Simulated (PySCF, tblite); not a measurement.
# C3H6BO2Se radical: geometry, infrared bands and EPR parameters

What infrared bands and EPR parameters should C3H6BO2Se radical (`[CH2][C@H]1OBOC[Se]1`) show?

Computed with tblite 0.8.0 and PySCF 2.14.0, with density-fitted response routines of our own, on a single molecule in the gas phase. Atoms are numbered from 0 throughout.

## 1. The starting structure

13 atoms, charge 0, multiplicity 2; geometry from: force field or distance geometry start.

Bonds of the start (Å): C0–C1 1.53, C1–O2 1.40, O2–B3 1.48, B3–O4 1.46, O4–C5 1.41, C5–Se6 1.97, Se6–C1 1.96, C0–H7 1.11, C0–H8 1.11, C1–H9 1.13, B3–H10 1.19, C5–H11 1.11, C5–H12 1.13.

## 2. Relaxing the molecule with GFN2-xTB

What the job is given:

```
{"job": {"kind": "relax", "xc": "GFN2-xTB", "basis": "xTB"}, "charge": 0, "multiplicity": 2}
C      2.312000    -0.790800     0.079800
C      0.850800    -0.348600     0.229400
O      0.786500     1.043600     0.074500
B     -0.615200     1.464300     0.304600
O     -1.630200     1.098300    -0.681600
C     -1.844800    -0.292800    -0.611900
Se    -0.224400    -1.293600    -1.112900
H      2.697000    -0.492100    -0.914700
H      2.937900    -0.328000     0.871000
H      0.526000    -0.664400     1.265700
H     -0.953800     1.774200     1.398800
H     -2.640100    -0.568000    -1.329900
H     -2.206000    -0.601700     0.409700
```

The run is started by

```console
$ OMP_NUM_THREADS=1 python probes_run.py task.json out
```

One launch serves the whole session: the jobs run in the order shown.

The program printed:

```text
step      E/eV     max force
  0    -597.22915    2.706
  1    -597.57957    1.735
  2    -597.77774    1.013
  3    -597.82499    0.667
  4    -597.92858    1.102
  5    -597.97136    1.062
  6    -598.06801    0.785
  7    -598.13069    0.991
  8    -598.28997    1.291
  9    -598.39509    1.323
 10    -598.55099    1.286
 11    -598.67132    1.336
 12    -598.76230    0.863
 13    -598.84569    0.856
 14    -598.92485    0.957
 15    -598.97763    0.758
 16    -599.01599    0.449
 17    -599.03554    0.414
 18    -599.04817    0.363
 19    -599.05935    0.285
 20    -599.06904    0.292
 21    -599.07952    0.325
 22    -599.09092    0.315
 23    -599.10219    0.304
 24    -599.11442    0.349
 25    -599.12761    0.321
 26    -599.14259    0.349
 27    -599.15852    0.369
 28    -599.17629    0.379
 29    -599.19974    0.416
 30    -599.22229    0.978
 31    -599.24297    1.222
 32    -599.29534    0.773
 33    -599.38177    0.925
 34    -599.46754    2.617
 35    -599.56303    0.709
 36    -599.62439    0.625
 37    -599.66869    0.693
 38    -599.70536    0.684
 39    -599.76253    0.526
 40    -599.78458    0.469
 41    -599.80228    0.418
 42    -599.81815    0.374
 43    -599.83813    0.293
 44    -599.84460    0.290
 45    -599.84975    0.209
 46    -599.85373    0.183
 47    -599.85702    0.143
 48    -599.85929    0.098
 49    -599.86126    0.132
 50    -599.86340    0.143
 51    -599.86574    0.145
 52    -599.86773    0.100
 53    -599.86932    0.098
 54    -599.87083    0.117
 55    -599.87254    0.113
 56    -599.87441    0.102
 57    -599.87637    0.111
 58    -599.87853    0.108
 59    -599.88121    0.136
 60    -599.88452    0.163
 61    -599.88798    0.148
 62    -599.89084    0.124
 63    -599.89287    0.114
 64    -599.89419    0.084
 65    -599.89513    0.082
 66    -599.89596    0.083
 67    -599.89670    0.075
 68    -599.89725    0.039
 69    -599.89749    0.035
 70    -599.89763    0.031
 71    -599.89779    0.037
 72    -599.89795    0.033
 73    -599.89812    0.040
 74    -599.89833    0.040
 75    -599.89865    0.052
 76    -599.89918    0.064
 77    -599.89988    0.065
 78    -599.90057    0.057
 79    -599.90113    0.048
 80    -599.90159    0.048
 81    -599.90194    0.044
 82    -599.90218    0.029
 83    -599.90230    0.025
 84    -599.90239    0.026
 85    -599.90249    0.033
 86    -599.90263    0.036
 87    -599.90277    0.029
 88    -599.90289    0.029
 89    -599.90298    0.032
 90    -599.90308    0.034
 91    -599.90321    0.031
 92    -599.90335    0.033
 93    -599.90350    0.039
 94    -599.90372    0.045
 95    -599.90410    0.058
 96    -599.90478    0.073
 97    -599.90564    0.086
 98    -599.90637    0.071
 99    -599.90678    0.117
100    -599.90722    0.076
101    -599.90790    0.063
102    -599.90594    0.326
103    -599.91001    0.099
104    -599.91135    0.067
105    -599.91264    0.282
106    -599.91583    0.081
107    -599.91869    0.096
108    -599.91749    0.395
109    -599.92362    0.092
110    -599.92600    0.078
111    -599.92296    0.373
112    -599.92955    0.056
113    -599.93105    0.059
114    -599.93033    0.246
115    -599.93354    0.076
116    -599.93409    0.051
117    -599.93475    0.069
118    -599.93518    0.049
119    -599.93560    0.048
120    -599.93607    0.054
121    -599.93632    0.048
122    -599.93652    0.041
123    -599.93675    0.053
124    -599.93717    0.063
125    -599.93788    0.075
126    -599.93886    0.108
127    -599.94069    0.134
128    -599.94231    0.137
129    -599.94085    0.325
130    -599.94476    0.117
131    -599.94534    0.058
132    -599.94577    0.061
133    -599.94621    0.059
134    -599.94642    0.061
135    -599.94678    0.058
136    -599.94716    0.053
137    -599.94757    0.070
138    -599.94795    0.066
139    -599.94833    0.090
140    -599.94877    0.068
141    -599.94941    0.092
142    -599.95012    0.119
143    -599.95082    0.111
144    -599.95159    0.088
145    -599.95238    0.085
146    -599.95342    0.087
147    -599.95430    0.051
148    -599.95456    0.104
149    -599.95504    0.057
150    -599.95524    0.045
151    -599.95565    0.040
152    -599.95593    0.081
153    -599.95618    0.039
154    -599.95635    0.017
155    -599.95642    0.025
156    -599.95645    0.011
157    -599.95647    0.007
```

The steps of the relaxation: (not every step is listed)

| step | energy from step 0 (eV) | largest force (eV/Å) |
| --- | --- | --- |
| 0 | 0.0000 | 2.7061 |
| 1 | -0.3504 | 1.7349 |
| 2 | -0.5486 | 1.0130 |
| 3 | -0.5958 | 0.6667 |
| 4 | -0.6994 | 1.1024 |
| 5 | -0.7422 | 1.0616 |
| 6 | -0.8389 | 0.7853 |
| 7 | -0.9015 | 0.9908 |
| 8 | -1.0608 | 1.2914 |
| 22 | -1.8618 | 0.3149 |
| 36 | -2.3952 | 0.6249 |
| 50 | -2.6342 | 0.1430 |
| 64 | -2.6650 | 0.0841 |
| 78 | -2.6714 | 0.0571 |
| 92 | -2.6742 | 0.0334 |
| 106 | -2.6867 | 0.0808 |
| 120 | -2.7069 | 0.0537 |
| 134 | -2.7173 | 0.0609 |
| 148 | -2.7254 | 0.1037 |
| 152 | -2.7268 | 0.0814 |
| 153 | -2.7270 | 0.0387 |
| 154 | -2.7272 | 0.0175 |
| 155 | -2.7273 | 0.0249 |
| 156 | -2.7273 | 0.0107 |
| 157 | -2.7273 | 0.0071 |

Close pairs (by a distance rule), those that changed most:

| bond | before (Å) | after (Å) | change (Å) |
| --- | --- | --- | --- |
| C1–Se6 | 1.962 | 3.493 | +1.531 |
| C0–C1 | 1.534 | 1.328 | -0.205 |
| O2–B3 | 1.481 | 1.345 | -0.137 |
| B3–O4 | 1.462 | 1.352 | -0.110 |
| C1–O2 | 1.402 | 1.357 | -0.045 |
| C1–H9 | 1.131 | 1.086 | -0.045 |
| C0–H8 | 1.110 | 1.074 | -0.036 |
| C5–H12 | 1.127 | 1.095 | -0.032 |

The final coordinates are the input of the step that follows.

## 3. Infrared spectrum with GFN2-xTB

What the job is given:

```
{"job": {"kind": "ir", "xc": "GFN2-xTB", "basis": "xTB"}, "charge": 0, "multiplicity": 2}
C      1.804421    -0.545012     0.047051
C      1.001277    -0.131458     1.021104
O      0.396751     1.083123     1.039833
B     -0.576960     1.577593     0.255039
O     -1.416701     0.887308    -0.548507
C     -1.507571    -0.488457    -0.656100
Se    -0.298973    -1.246435    -2.022994
H      2.026800     0.086519    -0.796439
H      2.311179    -1.489903     0.111319
H      0.826292    -0.715762     1.920006
H     -0.769835     2.729234     0.314473
H     -2.520905    -0.740090    -0.983820
H     -1.280164    -1.006173     0.281307
```

The program printed:

```text
mode    cm-1     km/mol
  1      31.1      3.74
  2      63.4      0.91
  3     132.4      2.82
  4     195.7      2.37
  5     217.9      1.88
  6     269.2      8.18
  7     348.2      9.87
  8     492.8      9.48
  9     561.8      2.06
 10     585.9     34.59
 11     724.1     23.17
 12     766.1     72.62
 13     831.6     10.09
 14     838.9     16.39
 15     866.6     23.61
 16     924.9      8.45
 17     982.9     42.18
 18    1036.9      7.76
 19    1101.2     32.59
 20    1157.8    245.43
 21    1205.0     61.83
 22    1225.7    210.83
 23    1259.6    115.42
 24    1288.7     73.92
 25    1364.8     34.89
 26    1414.2      0.92
 27    1635.6    227.90
 28    2659.1    130.24
 29    2903.0     23.68
 30    2924.7     12.06
 31    3005.0     28.18
 32    3108.3      6.58
 33    3156.4     11.04
```

The strongest bands and the atoms that carry them (share of the mass-weighted mode):

| cm⁻¹ | km/mol | atoms |
| --- | --- | --- |
| 766 | 72.6 | H10 65 %, B3 30 % |
| 1158 | 245.4 | H11 30 %, B3 29 %, O4 12 % |
| 1205 | 61.8 | H12 63 %, H11 15 % |
| 1226 | 210.8 | O2 36 %, B3 17 %, C1 14 % |
| 1260 | 115.4 | H11 33 %, H12 17 %, O4 14 %, B3 13 % |
| 1289 | 73.9 | H9 63 %, B3 12 %, O2 12 % |
| 1636 | 227.9 | C1 49 %, C0 42 % |
| 2659 | 130.2 | H10 92 % |

The optimised geometry no longer has the bonds of the starting formula, so what follows describes that rearranged structure.

## 4. g tensor and hyperfine couplings: B3LYP/def2-TZVP-core+pcH-1

The job, as its differences from that of step 3:

```diff
@@ -1,2 +1,2 @@
-{"job": {"kind": "ir", "xc": "GFN2-xTB", "basis": "xTB"}, "charge": 0, "multiplicity": 2}
+{"job": {"kind": "epr", "basis": "pcH-1"}, "charge": 0, "multiplicity": 2}
 C      1.804421    -0.545012     0.047051
```

Method: UKS B3LYP, def2-TZVP-core on Se, pcH-1 on B C H O, non-relativistic, mean-field spin-orbit, GIAO.

The program printed:

```text
UKS, coarse grid
  cycle   1  E = -2694.72731162  |g| = 1.55e+00
  cycle   2  E = -2694.55093588  |g| = 1.06e+00
  cycle   3  E = -2694.74969420  |g| = 6.28e-01
  cycle   4  E = -2694.87385507  |g| = 8.05e-02
  cycle   5  E = -2694.87482471  |g| = 4.20e-02
  cycle   6  E = -2694.87562938  |g| = 1.24e-02
  cycle   7  E = -2694.87569136  |g| = 3.38e-03
  cycle   8  E = -2694.87569606  |g| = 1.68e-03
  cycle   9  E = -2694.87569961  |g| = 9.71e-04
UKS, final grid
  cycle   1  E = -2694.87571959  |g| = 1.35e-03
  cycle   2  E = -2694.87571830  |g| = 2.56e-03
  cycle   3  E = -2694.87572076  |g| = 2.58e-04
  cycle   4  E = -2694.87572093  |g| = 1.87e-04
  cycle   5  E = -2694.87572137  |g| = 1.23e-04
  cycle   6  E = -2694.87572151  |g| = 8.68e-05
  cycle   7  E = -2694.87572158  |g| = 5.02e-05
  cycle   8  E = -2694.87572160  |g| = 3.14e-05
  cycle   9  E = -2694.87572160  |g| = 1.70e-05
E = -2694.87572160 Eh   <S^2> = 0.7553 (exact 0.7500)
g shifts (ppm)      1          2          3
  rmc          -242       -242       -242
  gc            -34         53         53
  oz_so        1288      78670     823417
  total        1017      78502     823264
hyperfine (MHz)  atom isotope    a_iso     a_fc   dipolar eigenvalues
    0   13C      10.10      10.10     -4.04      0.53      3.51
    1   13C      10.87      10.87    -11.76    -11.13     22.88
    2   17O      -5.16      -5.16     -7.67      3.65      4.02
    3   11B       7.48       7.48     -0.98      0.11      0.87
    4   17O       0.08       0.08     -0.43     -0.17      0.60
    5   13C     -10.80     -10.80     -2.31     -0.63      2.94
    6  77Se     -25.15     -25.15   -402.39   -390.69    793.07
    7    1H      13.29      13.29     -3.68     -1.41      5.08
    8    1H       3.05       3.05     -3.49     -0.46      3.95
    9    1H      -9.13      -9.13     -5.87     -0.21      6.07
   10    1H      -0.47      -0.47     -0.98     -0.41      1.39
   11    1H      39.34      39.34     -4.40     -1.62      6.02
   12    1H      26.17      26.17     -3.74     -1.29      5.04
```

Run time: 2.6 min. Hardware: 1 thread of Arm Neoverse V1, shared host; peak memory 1.2 GiB.

Principal g values 2.00334, 2.08082, 2.82558; g(iso) = 2.30325, against 2.00232 for a free electron. They are not to be trusted: the run shows nearly degenerate orbitals, where second-order g theory doesn't apply.

Hyperfine couplings, nucleus by nucleus at this fixed geometry (no averaging over rotations):

| nuclei | isotope | a(iso) (MHz) | a(iso) (G, at g = 2.0023) | largest dipolar term (MHz) |
| --- | --- | --- | --- | --- |
| H11 | 1H | 39.3 | 14.0 | 6.0 |
| H12 | 1H | 26.2 | 9.3 | 5.0 |
| Se6 | 77Se | -25.1 | -9.0 | 793.1 |
| H7 | 1H | 13.3 | 4.7 | 5.1 |
| C1 | 13C | 10.9 | 3.9 | 22.9 |
| C5 | 13C | -10.8 | -3.9 | 2.9 |
| C0 | 13C | 10.1 | 3.6 | -4.0 |
| H9 | 1H | -9.1 | -3.3 | 6.1 |
| B3 | 11B | 7.5 | 2.7 | -1.0 |
| O2 | 17O | -5.2 | -1.8 | -7.7 |
| H8 | 1H | 3.1 | 1.1 | 3.9 |
| H10 | 1H | -0.5 | -0.2 | 1.4 |
| O4 | 17O | 0.1 | 0.0 | 0.6 |

Mulliken spin populations:

C0 -0.05; C1 0.13; O2 0.01; B3 0.00; O4 0.00; C5 -0.03; Se6 0.92; H7 0.00; H8 0.00; H9 -0.01; H10 0.00; H11 0.01; H12 0.01

The fields below are evaluated on a grid from the run's orbitals.

ELF in a plane through or near 5 of the atoms.

Ten even steps from ' ' (0.00) to '@' (1.00):
```
                                                        
                                                        
                                ..::::                  
                                ##@@@@%%--              
                    ..----..  ..@@@@@@@@##::            
                    --####++..::%%@@@@@@==..            
            ::::    ::%%%%%%##--..**##::                
          ::++++--::::##**++%%::**..--::..              
        ::--**##%%%%++==++++==--++%%%%%%##++..          
        ..--++**####%%##--..  ..++**--%%##++..          
        --**%%%%----##%%==    ..==%%%%**::..            
      ..%%@@@@@@@@******..  ..==++..::**==::..          
      ..%%@@@@@@@@++--....::==**%%++**@@@@@@%%++        
        ++%%@@@@++..  ..++++++++**++++%%@@@@%%==        
            ..        ==%%%%%%##**--..  ::::..          
                    ..**%%@@@@%%%%++::                  
                    ..++%%%%@@%%%%**==                  
                      ..==++******--::                  
                          ..::::..                      
                                                        
```
The map spans 10.4 Å across and 10.0 Å up, centred on the molecule. Atoms in the plane (x, y in Å): C0 (-1.8, -0.2), B3 (0.9, 1.4), O4 (1.7, 0.3), C5 (1.4, -0.9), H8 (-2.6, -0.9).

On the surface of density 0.002 e/bohr³ the electrostatic potential runs from -1.06 V near O4 to 1.33 V near H9.

The spin density lies nearest to Se6 77 %; C1 8 %.

## 5. Outcome

| quantity | value |
| --- | --- |
| strongest single infrared mode (GFN2-xTB) | 1158 cm⁻¹, 245 km/mol |
| zero-point energy (GFN2-xTB) | 56.2 kcal/mol |
| g(iso) (B3LYP) | 2.30325 |
| ⟨S²⟩ | 0.755 (exact 0.75) |
| largest a(iso) | 1H on H11, 39.3 MHz |
| potential on the surface of density 0.002 e/bohr³, 1st and 99th percentile | -1.06 V and 1.33 V |
| property runs in this session | 1, of which 0 failed and 1 gave unsound results |

In words: The optimisation took 157 steps and gained 2.727 eV; among the close pairs (by a distance rule), C1–Se6 changed most, from 1.962 to 3.493 Å. The frame itself reshapes: C1···Se6 goes from 1.96 to 3.49 Å. All 33 modes are real, so the xTB geometry is a minimum. The strongest single mode, at 1158 cm⁻¹, is carried by H11, B3, O4. Unscaled tight-binding wavenumbers are off by several per cent, some by more. Its intensities can rank the bands wrongly. The structure rearranged or came apart on optimisation; the results belong to the end geometry, not to the formula as drawn. Most of the unpaired spin sits on Se6 (0.92 e). The isotropic g lies 300.9 ppt above the free-electron value. These values are not to be trusted: the run shows nearly degenerate orbitals, where second-order g theory doesn't apply. The hyperfine terms hold no scalar relativity, which the heavier nuclei need. Their spin-orbit part is missing too, as the state is near-degenerate. The conformer search found further structures of the same energy, which may be mirror or relabelled copies of this one.
